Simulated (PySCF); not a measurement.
# C2H9B2N (SMILES BN(B)CC) at 3 levels

We compute a comparison of 3 runs (HF/aug-cc-pVDZ, PBE0/def2-SVP, wB97X/def2-SVPD) of C2H9B2N. The job is set up through a Python script.

The calculation is run with PySCF 2.14.0.

## (1) The system as given

The species is C2H9B2N (14 atoms), meant as a singlet with charge 0. As SMILES, `BN(B)CC`. The coordinates come from a PBE0-D4/def2-TZVP relaxation. This is one conformer, not always the lowest.

Bond lengths: B1–N2 1.418 Å, N2–B3 1.418 Å, N2–C4 1.468 Å, C4–C5 1.515 Å, B1–H6 1.199 Å, B1–H7 1.193 Å, B3–H8 1.199 Å, B3–H9 1.193 Å, C4–H10 1.092 Å, C4–H11 1.092 Å, C5–H12 1.093 Å, C5–H13 1.092 Å, C5–H14 1.093 Å. Some angles: B1–N2–B3 121.0°, B1–N2–C4 119.5°, B3–N2–C4 119.5°, N2–C4–C5 111.8°, N2–B1–H6 119.1°, N2–B1–H7 119.2°, N2–B3–H8 119.1°, N2–B3–H9 119.2°, N2–C4–H10 108.6°, N2–C4–H11 108.6°.

## (2) Energy and gradient at HF/aug-cc-pVDZ (run 1)

Input file calc.py:

```python
# BN(B)CC
import pyscf.grad
from pyscf import gto, scf

molecule = gto.M(
    atom='''
B   -0.931800  -0.269900   1.553000
N   -0.222400  -0.584500   0.365700
B    0.694900  -1.665500   0.326800
C   -0.418700   0.240600  -0.832500
C    0.542400   1.410600  -0.872800
H   -1.702400   0.648100   1.545700
H   -0.749400  -0.927300   2.531500
H    1.272300  -1.903700  -0.696300
H    0.869400  -2.316400   1.311000
H   -0.281700  -0.388800  -1.714700
H   -1.449800   0.600900  -0.842100
H    1.577600   1.060200  -0.875700
H    0.382200   2.012400  -1.770300
H    0.404500   2.054100  -0.000100
''',
    charge=0,
    max_memory=1860,
    verbose=4,
    basis='aug-cc-pvdz',
)

mf = scf.RHF(molecule)
mf.conv_tol = 1e-10
mf.kernel()
if not mf.converged:
    mf = mf.newton().run(mf.mo_coeff, mf.mo_occ)

e_tot = mf.e_tot
print(f'total energy: {e_tot:.8f} hartree')
grad = mf.Gradients().kernel()
mf.analyze()
```

Launch:

```
$ OMP_NUM_THREADS=1 python calc.py
```

Standard output:

```text
PySCF version 2.14.0

[... 85 lines left out ...]
Two-electron Energy =                  220.293765549092285
[... 19 lines left out ...]
MO #16  energy= -0.4881227949247   occ= 2
[... 17 lines left out ...]
MO #34  energy= 0.124320580384429  occ= 0
[... 17 lines left out ...]
MO #52  energy= 0.304264962216197  occ= 0
[... 17 lines left out ...]
MO #70  energy= 0.463986639430159  occ= 0
[... 17 lines left out ...]
MO #88  energy= 0.632339118691781  occ= 0
[... 17 lines left out ...]
MO #106 energy= 0.820825759008964  occ= 0
[... 17 lines left out ...]
MO #124 energy= 1.18720110887199   occ= 0
[... 17 lines left out ...]
MO #142 energy= 1.65372929371503   occ= 0
[... 17 lines left out ...]
MO #160 energy= 2.15066952847322   occ= 0
[... 17 lines left out ...]
MO #178 energy= 2.69363882350021   occ= 0
[... 17 lines left out ...]
MO #196 energy= 3.61499174520133   occ= 0
[... 174 lines left out ...]
pop of  11 H 2px          0.00196
pop of  11 H 2py          0.00029
pop of  11 H 2pz          0.00011
pop of  11 H 3px          0.00019
pop of  11 H 3py          0.00064
pop of  11 H 3pz          0.00052
pop of  12 H 1s           0.90371
pop of  12 H 2s           0.00385
pop of  12 H 3s           0.00155
pop of  12 H 2px          0.00023
pop of  12 H 2py          0.00100
pop of  12 H 2pz          0.00130
pop of  12 H 3px          0.00065
pop of  12 H 3py          0.00051
pop of  12 H 3pz          0.00026
pop of  13 H 1s           0.90475
pop of  13 H 2s           0.00338
pop of  13 H 3s           0.00190
pop of  13 H 2px          0.00019
pop of  13 H 2py          0.00103
pop of  13 H 2pz          0.00114
pop of  13 H 3px          0.00056
pop of  13 H 3py          0.00047
pop of  13 H 3pz          0.00031
 ** Mulliken atomic charges  **
charge of    0B =      0.11512
charge of    1N =     -0.27078
charge of    2B =      0.11494
charge of    3C =     -0.00802
charge of    4C =     -0.25324
charge of    5H =     -0.03691
charge of    6H =     -0.02477
charge of    7H =     -0.03695
charge of    8H =     -0.02481
charge of    9H =      0.08300
charge of   10H =      0.08293
charge of   11H =      0.08627
charge of   12H =      0.08694
charge of   13H =      0.08628
Dipole moment(X, Y, Z, Debye): -0.14276,  0.82996, -1.12942
```

Wall time 2.5 min (1 thread of Intel Xeon at 2.70GHz, shared host); peak memory 1.5 GiB.

## (3) Energy and gradient at PBE0/def2-SVP (run 2)

Input file input.py:

```python
import pyscf.grad
from pyscf import gto, dft

mol = gto.M(
    atom='''
B     -1.760847    -0.510037     2.934745
N     -0.420275    -1.104545     0.691073
B      1.313171    -3.147339     0.617562
C     -0.791228     0.454668    -1.573197
C      1.024987     2.665648    -1.649353
H     -3.217070     1.224732     2.920950
H     -1.416161    -1.752343     4.783842
H      2.404299    -3.597472    -1.315816
H      1.642928    -4.377362     2.477431
H     -0.532336    -0.734726    -3.240313
H     -2.739725     1.135536    -1.591338
H      2.981232     2.003488    -1.654833
H      0.722253     3.802885    -3.345382
H      0.764394     3.881686    -0.000189
''',
    basis='def2-svp',
    verbose=4,
    unit='bohr',
    max_memory=1860,
)

mf = dft.RKS(mol, xc='pbe0')
mf.conv_tol = 1e-10
mf.grids.level = 5
mf.kernel()
if not mf.converged:
    mf = mf.newton().run(mf.mo_coeff, mf.mo_occ)

e_final = mf.e_tot
print('E = %.10f Eh' % e_final)
grad = mf.Gradients().kernel()
mf.analyze()
```

Launch:

```
$ OMP_NUM_THREADS=1 python input.py
```

Standard output:

```text
PySCF version 2.14.0

[... 81 lines left out ...]
converged SCF energy = -185.741105821387
[... 26 lines left out ...]
MO #5   energy= -6.79347362726761  occ= 2
[... 10 lines left out ...]
MO #16  energy= -0.357645237962275 occ= 2
[... 10 lines left out ...]
MO #27  energy= 0.150432786900748  occ= 0
[... 10 lines left out ...]
MO #38  energy= 0.377814236430802  occ= 0
[... 10 lines left out ...]
MO #49  energy= 0.670427381307054  occ= 0
[... 10 lines left out ...]
MO #60  energy= 0.954385853550554  occ= 0
[... 10 lines left out ...]
MO #71  energy= 1.40347569454266   occ= 0
[... 10 lines left out ...]
MO #82  energy= 1.78481094476693   occ= 0
[... 10 lines left out ...]
MO #93  energy= 2.06640553814558   occ= 0
[... 10 lines left out ...]
MO #104 energy= 2.60578778208432   occ= 0
[... 10 lines left out ...]
MO #115 energy= 3.23724521305869   occ= 0
[... 93 lines left out ...]
pop of  9 H 2s            0.00763
pop of  9 H 2px           0.00008
pop of  9 H 2py           0.00041
pop of  9 H 2pz           0.00086
pop of  10 H 1s           0.88928
pop of  10 H 2s           0.00763
pop of  10 H 2px          0.00106
pop of  10 H 2py          0.00018
pop of  10 H 2pz          0.00012
pop of  11 H 1s           0.88874
pop of  11 H 2s           0.00726
pop of  11 H 2px          0.00104
pop of  11 H 2py          0.00010
pop of  11 H 2pz          0.00004
pop of  12 H 1s           0.88678
pop of  12 H 2s           0.00742
pop of  12 H 2px          0.00005
pop of  12 H 2py          0.00042
pop of  12 H 2pz          0.00072
pop of  13 H 1s           0.88874
pop of  13 H 2s           0.00725
pop of  13 H 2px          0.00005
pop of  13 H 2py          0.00045
pop of  13 H 2pz          0.00068
 ** Mulliken atomic charges  **
charge of    0B =      0.01470
charge of    1N =     -0.16738
charge of    2B =      0.01450
charge of    3C =     -0.06115
charge of    4C =     -0.29682
charge of    5H =     -0.01001
charge of    6H =      0.00124
charge of    7H =     -0.01003
charge of    8H =      0.00120
charge of    9H =      0.10177
charge of   10H =      0.10173
charge of   11H =      0.10281
charge of   12H =      0.10460
charge of   13H =      0.10283
Dipole moment(X, Y, Z, Debye): -0.13608,  0.99837, -1.31084
```

Wall time 99 s (1 thread of Intel Xeon at 2.70GHz, shared host); peak memory 1.2 GiB.

## (4) Energy and forces at wB97X/def2-SVPD (run 3)

Input file mol.xyz:

```xyz
14
C2H9B2N
B     -0.931800    -0.269900     1.553000
N     -0.222400    -0.584500     0.365700
B      0.694900    -1.665500     0.326800
C     -0.418700     0.240600    -0.832500
C      0.542400     1.410600    -0.872800
H     -1.702400     0.648100     1.545700
H     -0.749400    -0.927300     2.531500
H      1.272300    -1.903700    -0.696300
H      0.869400    -2.316400     1.311000
H     -0.281700    -0.388800    -1.714700
H     -1.449800     0.600900    -0.842100
H      1.577600     1.060200    -0.875700
H      0.382200     2.012400    -1.770300
H      0.404500     2.054100    -0.000100
```

Input file run.py:

```python
import pyscf.grad
from pyscf import gto, dft

mol = gto.M(
    atom='mol.xyz',
    basis='def2-svpd',
    charge=0,
    verbose=3,
    max_memory=1860,
)

ks = dft.RKS(mol)
ks.xc = 'wb97x'
ks.grids.level = 5
ks.conv_tol = 1e-10
ks.kernel()
if not ks.converged:
    ks = ks.newton().run(ks.mo_coeff, ks.mo_occ)

e_final = ks.e_tot
print('E(%s) = %.9f' % ('WB97X', e_final))
grad = ks.Gradients().kernel()
dip = ks.dip_moment()
pop, q = ks.mulliken_pop()
```

Launch:

```
$ OMP_NUM_THREADS=1 python run.py
```

Standard output:

```text
converged SCF energy = -185.944934462624
[... 9 lines left out ...]
Dipole moment(X, Y, Z, Debye): -0.13973,  0.92106, -1.22869
[... 148 lines left out ...]
pop of  10 H 3pz         -0.01597
pop of  11 H 1s           0.76345
pop of  11 H 2s           0.23667
pop of  11 H 2px          0.01384
pop of  11 H 2py          0.00521
pop of  11 H 2pz          0.00476
pop of  11 H 3px          0.04260
pop of  11 H 3py          0.01762
pop of  11 H 3pz         -0.02037
pop of  12 H 1s           0.76042
pop of  12 H 2s           0.19903
pop of  12 H 2px          0.00452
pop of  12 H 2py          0.00751
pop of  12 H 2pz          0.01160
pop of  12 H 3px         -0.00982
pop of  12 H 3py         -0.01250
pop of  12 H 3pz          0.02444
pop of  13 H 1s           0.76337
pop of  13 H 2s           0.23575
pop of  13 H 2px          0.00450
pop of  13 H 2py          0.00809
pop of  13 H 2pz          0.01121
pop of  13 H 3px         -0.00967
pop of  13 H 3py          0.01319
pop of  13 H 3pz          0.03669
 ** Mulliken atomic charges  **
charge of    0B =     -0.73666
charge of    1N =     -0.26317
charge of    2B =     -0.73383
charge of    3C =      0.28073
charge of    4C =      0.46484
charge of    5H =      0.35385
charge of    6H =      0.35403
charge of    7H =      0.35352
charge of    8H =      0.35304
charge of    9H =     -0.15822
charge of   10H =     -0.15601
charge of   11H =     -0.06378
charge of   12H =      0.01480
charge of   13H =     -0.06314
```

Wall time 5.7 min (1 thread of Intel Xeon at 2.70GHz, shared host); peak memory 2.3 GiB.

## (5) The series

| run | level | integration grid | energy (Eh) | dipole moment (D) | HOMO energy (eV) | LUMO energy (eV) | wall time |
| --- | --- | --- | --- | --- | --- | --- | --- |
| 1 | HF/aug-cc-pVDZ | – | -184.858325 | 1.41 | -11.50 | 0.97 | 2.5 min |
| 2 | PBE0/def2-SVP | 5 | -185.741106 | 1.65 | -8.70 | -1.17 | 99 s |
| 3 | wB97X/def2-SVPD | 5 | -185.944934 | 1.54 | -11.09 | 1.03 | 5.7 min |

## (6) Outcome

```
                       quantity          value
            run 3: total energy  -185.94493 Eh
           run 3: dipole moment         1.54 D
             run 3: HOMO energy      -11.09 eV
             run 3: LUMO energy        1.03 eV
           run 3: HOMO–LUMO gap       12.12 eV
run 3: largest force on an atom     0.250 eV/Å
```

In words: The dipole moment (its size) runs from 1.41 D (HF/aug-cc-pVDZ) to 1.65 D (PBE0/def2-SVP). The two ends differ in method and basis. The HOMO–LUMO gap runs from 7.53 eV (PBE0/def2-SVP) to 12.47 eV (HF/aug-cc-pVDZ). Totals of different functionals can't be ranked against each other. All runs together took 9.9 min, the longest 5.7 min.
